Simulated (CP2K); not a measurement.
# CH2OSTe (SMILES O=C(S)[TeH]): levels of theory compared

Aim: a comparison of 3 runs (PM3, GFN2-xTB, GFN1-xTB) of CH2OSTe. 

The calculation is run with CP2K 2026.2.

3 further runs of the same task are left out: 2 that didn't finish, 1 set aside as unsound or not needed.

**1. Starting point**

The species is CH2OSTe (6 atoms), meant as a singlet with charge 0. SMILES: `O=C(S)[TeH]`. The shape comes from GFN2-xTB, which is rough for such elements, and wasn't checked as a minimum. This is one conformer, not always the lowest.

Bond lengths: O1–C2 1.191 Å, C2–S3 1.772 Å, C2–Te4 2.149 Å, S3–H5 1.334 Å, Te4–H6 1.646 Å. Angles: O1–C2–S3 120.2°, O1–C2–Te4 119.5°, S3–C2–Te4 120.3°, C2–S3–H5 97.8°, C2–Te4–H6 94.3°.

**2. Energy and forces at PM3 (run 1)**

Contents of run.inp:

```
&GLOBAL
  PROJECT run
  RUN_TYPE ENERGY_FORCE
  PRINT_LEVEL MEDIUM
&END GLOBAL

&FORCE_EVAL
  METHOD QUICKSTEP
  &DFT
    CHARGE 0
    MULTIPLICITY 1
    &QS
      METHOD PM3
      EPS_DEFAULT 1.0E-10
      &SE
        &COULOMB
          CUTOFF [angstrom] 50
          RC_RANGE [angstrom] 0
        &END COULOMB
        &EXCHANGE
          CUTOFF [angstrom] 50
          RC_RANGE [angstrom] 0
        &END EXCHANGE
      &END SE
    &END QS
    &POISSON
      PERIODIC NONE
      POISSON_SOLVER ANALYTIC
    &END POISSON
    &SCF
      SCF_GUESS ATOMIC
      EPS_SCF 1.0E-06
      MAX_SCF 100
      ADDED_MOS 4
      &DIAGONALIZATION
        ALGORITHM STANDARD
      &END DIAGONALIZATION
      &MIXING
        METHOD DIRECT_P_MIXING
        ALPHA 0.4
      &END MIXING
    &END SCF
    &PRINT
      &MOMENTS
        PERIODIC F
        REFERENCE COM
        MAX_MOMENT 1
      &END MOMENTS
      &MO ON
        ENERGIES T
        OCCUPATION_NUMBERS T
        NDIGITS 6
        &EACH
          QS_SCF 0
        &END EACH
        ADD_LAST NUMERIC
      &END MO
      &HIRSHFELD OFF
      &END HIRSHFELD
    &END PRINT
  &END DFT
  &SUBSYS
    &CELL
      ABC [angstrom] 15.4 15.7 12.4
      PERIODIC NONE
    &END CELL
    &COORD
      UNIT bohr
      O      0.1485325    -3.9541007     0.2376142
      C      0.1508568    -1.7074431     0.0947320
      S      3.0248090    -0.0516840    -0.3592747
      Te    -3.3557945     0.3180031     0.3924961
      H      2.0725760     2.2816175    -0.3907009
      H     -2.0409798     3.1136072     0.0251145
    &END COORD
    &TOPOLOGY
      &CENTER_COORDINATES
      &END CENTER_COORDINATES
    &END TOPOLOGY
  &END SUBSYS
  &PRINT
    &FORCES ON
    &END FORCES
  &END PRINT
&END FORCE_EVAL
```

The run is started by

```
$ OMP_NUM_THREADS=1 cp2k.psmp -i run.inp > run.out 2>&1
```

The program printed:

```text
CP2K| version string:                                       CP2K version 2026.2
[...]
 GLOBAL| Method name                                                        CP2K
[...]
 GLOBAL| Run type                                                   ENERGY_FORCE
[...]
                             - Atoms:                                          6
[...]
                             - Spherical basis functions:                     18
[...]
 Number of electrons:                                                         24
[...]
     1 P_Mix/Diag. 0.40E+00    0.0     0.87283880       -25.4266287449 -2.54E+01
[...]
    19 DIIS/Diag.  0.14E-06    0.0     0.00000039       -29.3240173848 -1.71E-12
  *** SCF run converged in    19 steps ***
  Core-core repulsion energy [eV]:                           1242.24404582601142
  Core Hamiltonian energy [eV]:                             -1261.33705567884249
  Two-electron integral energy [eV]:                        -1557.70816684020770
  Electronic energy [eV]:                                   -2040.19113909894622
  Total energy [eV]:                                         -797.94709327293481
  Atomic reference energy [eV]:                               797.69651295738413
  Heat of formation [kcal/mol]:                                -5.77851981031940
[...]
 SE_DIPOLE| Moment [Debye]          2.29141250      -2.26390614      -0.13891261
 SE_DIPOLE| Derivative [a.u.]       0.00000000       0.00000000       0.00000000
 ENERGY| Total FORCE_EVAL ( QS ) energy [hartree]            -29.324017384756505
 FORCES| Atomic forces [hartree/bohr]
 FORCES|   Atom     x               y               z               |f|
 FORCES|      1 -1.03613461E-02 -1.51213282E-02  2.25354528E-03   1.84686363E-02
 FORCES|      2  1.73375393E-02 -9.73145360E-03 -1.54546362E-03   1.99419136E-02
 FORCES|      3  4.90951980E-03  1.58181464E-02 -1.58187886E-03   1.66378929E-02
 FORCES|      4 -1.64578831E-02  1.08367599E-03  2.01907933E-03   1.66166468E-02
 FORCES|      5  3.01943655E-03 -1.62030507E-03 -2.58255463E-04   3.43643442E-03
 FORCES|      6  1.55273346E-03  9.57126450E-03 -8.87026673E-04   9.73688357E-03
 FORCES| Sum     6.66133815E-16  0.00000000E+00 -1.07552856E-16
 FORCES| Total atomic force                                       6.74760606E-16
[...]
```

Run time: 0.42 s. Hardware: 1 thread of Arm Neoverse N1, shared host; peak memory 0.13 GiB.

**3. Energy and gradient at GFN2-xTB (run 2)**

Contents of molecule.pdb:

```
HETATM    1 O    MOL A   1       0.079  -2.092   0.126  1.00  0.00           O
HETATM    2 C    MOL A   1       0.080  -0.904   0.050  1.00  0.00           C
HETATM    3 S    MOL A   1       1.601  -0.027  -0.190  1.00  0.00           S
HETATM    4 Te   MOL A   1      -1.776   0.168   0.208  1.00  0.00          TE
HETATM    5 H    MOL A   1       1.097   1.207  -0.207  1.00  0.00           H
HETATM    6 H    MOL A   1      -1.080   1.648   0.013  1.00  0.00           H
END
```

Contents of run.inp:

```
&global
  project run
  run_type ENERGY_FORCE
  print_level MEDIUM
&end

&force_eval
  method QUICKSTEP
  &dft
    &qs
      method XTB
      eps_default 1.0E-10
      &xtb
        gfn_type TBLITE
        &tblite
          method GFN2
        &end
        check_atomic_charges F
      &end
    &end
    &poisson
      periodic NONE
      poisson_solver ANALYTIC
    &end
    &scf
      scf_guess ATOMIC
      eps_scf 1.0E-05
      max_scf 94
      added_mos 2
      max_diis 12
      &diagonalization
        algorithm STANDARD
      &end
      &mixing
        method DIRECT_P_MIXING
        alpha 0.05
      &end
      &smear ON
        method FERMI_DIRAC
        electronic_temperature [K] 300
      &end
    &end
    &print
      &moments
        periodic F
        reference COM
        max_moment 1
      &end
      &mo ON
        energies T
        occupation_numbers T
        ndigits 6
        &each
          qs_scf 0
        &end
        add_last NUMERIC
      &end
      &hirshfeld OFF
      &end
    &end
  &end
  &subsys
    &cell
      abc 15.4 15.7 12.4
      periodic NONE
    &end
    &topology
      coord_file_name molecule.pdb
      coord_file_format PDB
      conn_file_format OFF
      &center_coordinates
      &end
    &end
  &end
  &print
    &forces ON
    &end
  &end
&end
```

The run is started by

```
$ OMP_NUM_THREADS=1 cp2k.psmp -i run.inp -o run.out
```

The program printed:

```text
CP2K| version string:                                       CP2K version 2026.2
[...]
 GLOBAL| Method name                                                        CP2K
[...]
 GLOBAL| Run type                                                   ENERGY_FORCE
[...]
                             - Atoms:                                          6
[...]
                             - Spherical basis functions:                     28
[...]
 Number of electrons:                                                         24
[...]
  *** SCF run converged in    17 steps ***
[...]
  Fermi energy:                                                -0.30640883290227
[...]
 TB_DIPOLE| Moment [Debye]         -1.28432061       3.82539474      -0.09116769
 TB_DIPOLE| Derivative [a.u.]       0.00000000       0.00000000       0.00000000
[...]
 ENERGY| Total FORCE_EVAL ( QS ) energy [hartree]            -13.534298606033493
 FORCES| Atomic forces [hartree/bohr]
 FORCES|   Atom     x               y               z               |f|
 FORCES|      1 -4.56473579E-05 -1.74014016E-03  1.52163000E-04   1.74737662E-03
 FORCES|      2 -2.67153802E-05  1.78624213E-03 -1.23568601E-04   1.79071044E-03
 FORCES|      3  3.34705672E-06 -1.74688920E-04 -1.61669687E-05   1.75467355E-04
 FORCES|      4  1.09975458E-04 -1.15743147E-04 -4.52365489E-05   1.65944035E-04
 FORCES|      5 -8.86116130E-05  2.03110508E-04  5.95105297E-06   2.21678396E-04
 FORCES|      6  4.76518363E-05  4.12195883E-05  2.68580656E-05   6.84916612E-05
 FORCES| Sum    -3.04457523E-17 -3.27889842E-16 -9.35124374E-18
 FORCES| Total atomic force                                       3.29433056E-16
[...]
```

Wall time 0.44 s (1 thread of Arm Neoverse N1, shared host); peak memory 0.14 GiB.

**4. A single-point energy at GFN1-xTB (run 3)**

Contents of molecule.xyz:

```xyz
6

O      0.078600    -2.092420     0.125740
C      0.079830    -0.903540     0.050130
S      1.600660    -0.027350    -0.190120
Te    -1.775810     0.168280     0.207700
H      1.096760     1.207380    -0.206750
H     -1.080040     1.647650     0.013290
```

Contents of job.inp:

```
&GLOBAL
   PROJECT job
   RUN_TYPE ENERGY
   PRINT_LEVEL MEDIUM
&END

&FORCE_EVAL
   METHOD QS
   &DFT
      &QS
         METHOD XTB
         EPS_DEFAULT 1.0E-10
         &XTB
            GFN_TYPE 1
            CHECK_ATOMIC_CHARGES F
         &END
      &END
      &POISSON
         PERIODIC NONE
         POISSON_SOLVER ANALYTIC
      &END
      &SCF
         SCF_GUESS ATOMIC
         EPS_SCF 1.0E-07
         MAX_SCF 40
         &OT
            MINIMIZER DIIS
            PRECONDITIONER FULL_ALL
         &END
         &OUTER_SCF
            EPS_SCF 1.0E-07
            MAX_SCF 8
         &END
      &END
      &PRINT
         &MOMENTS
            PERIODIC F
            REFERENCE COM
            MAX_MOMENT 1
         &END
         &MO_CUBES
            NLUMO 5
            NHOMO -1
            WRITE_CUBE F
         &END
         &HIRSHFELD OFF
         &END
      &END
   &END
   &SUBSYS
      &CELL
         ABC 13.4 13.7 10.4
         PERIODIC NONE
      &END
      &TOPOLOGY
         COORD_FILE_NAME molecule.xyz
         COORD_FILE_FORMAT XYZ
         &CENTER_COORDINATES
         &END
      &END
   &END
&END
```

The run is started by

```
$ OMP_NUM_THREADS=1 cp2k.psmp -i job.inp -o job.out
```

The program printed:

```text
CP2K| version string:                                       CP2K version 2026.2
[...]
 GLOBAL| Method name                                                        CP2K
[...]
 GLOBAL| Run type                                                         ENERGY
[...]
                             - Atoms:                                          6
[...]
                             - Spherical basis functions:                     30
[...]
 Number of electrons:                                                         24
[...]
     1 OT DIIS     0.15E+00    0.0     0.17738974       -15.1310216891 -1.51E+01
[...]
    24 OT DIIS     0.15E+00    0.0     0.00000010       -15.3497703389 -1.94E-13
  *** SCF run converged in    24 steps ***
[...]
 TB_DIPOLE| Moment [Debye]         -0.91613297       4.10138466      -0.15168921
 TB_DIPOLE| Derivative [a.u.]       0.00000000       0.00000000       0.00000000
[...]
 ENERGY| Total FORCE_EVAL ( QS ) energy [hartree]            -15.349770338923697
[...]
```

It took 0.78 s on 1 thread of Arm Neoverse N1, shared host; peak memory 0.15 GiB.

**5. The series**

```
run     level  SCF convergence threshold  iteration cap  energy (Eh)  dipole moment (D)  HOMO energy (eV)  LUMO energy (eV)  wall time
  1       PM3                      1e-06            100   -29.324017               3.22             -9.17             -2.44     0.42 s
  2  GFN2-xTB                      1e-05             94   -13.534299               4.04            -10.92             -7.44     0.44 s
  3  GFN1-xTB                      1e-07             40   -15.349770               4.21            -10.91                 –     0.78 s
```

**6. Results**

| quantity | value |
| --- | --- |
| run 3: total energy | -15.34977 Eh |
| run 3: dipole moment (from atomic charges alone) | 4.21 D |
| run 3: HOMO energy | -10.91 eV |
| run 3: dispersion energy | -6.35 kJ/mol |

In words: The dipole moment (its size) runs from 3.22 D (PM3) to 4.21 D (GFN1-xTB). Some of these are taken from atomic charges alone. Force-field and semi-empirical energies have zeros of their own, so their totals don't compare. All runs together took 1.6 s, the longest 0.78 s.
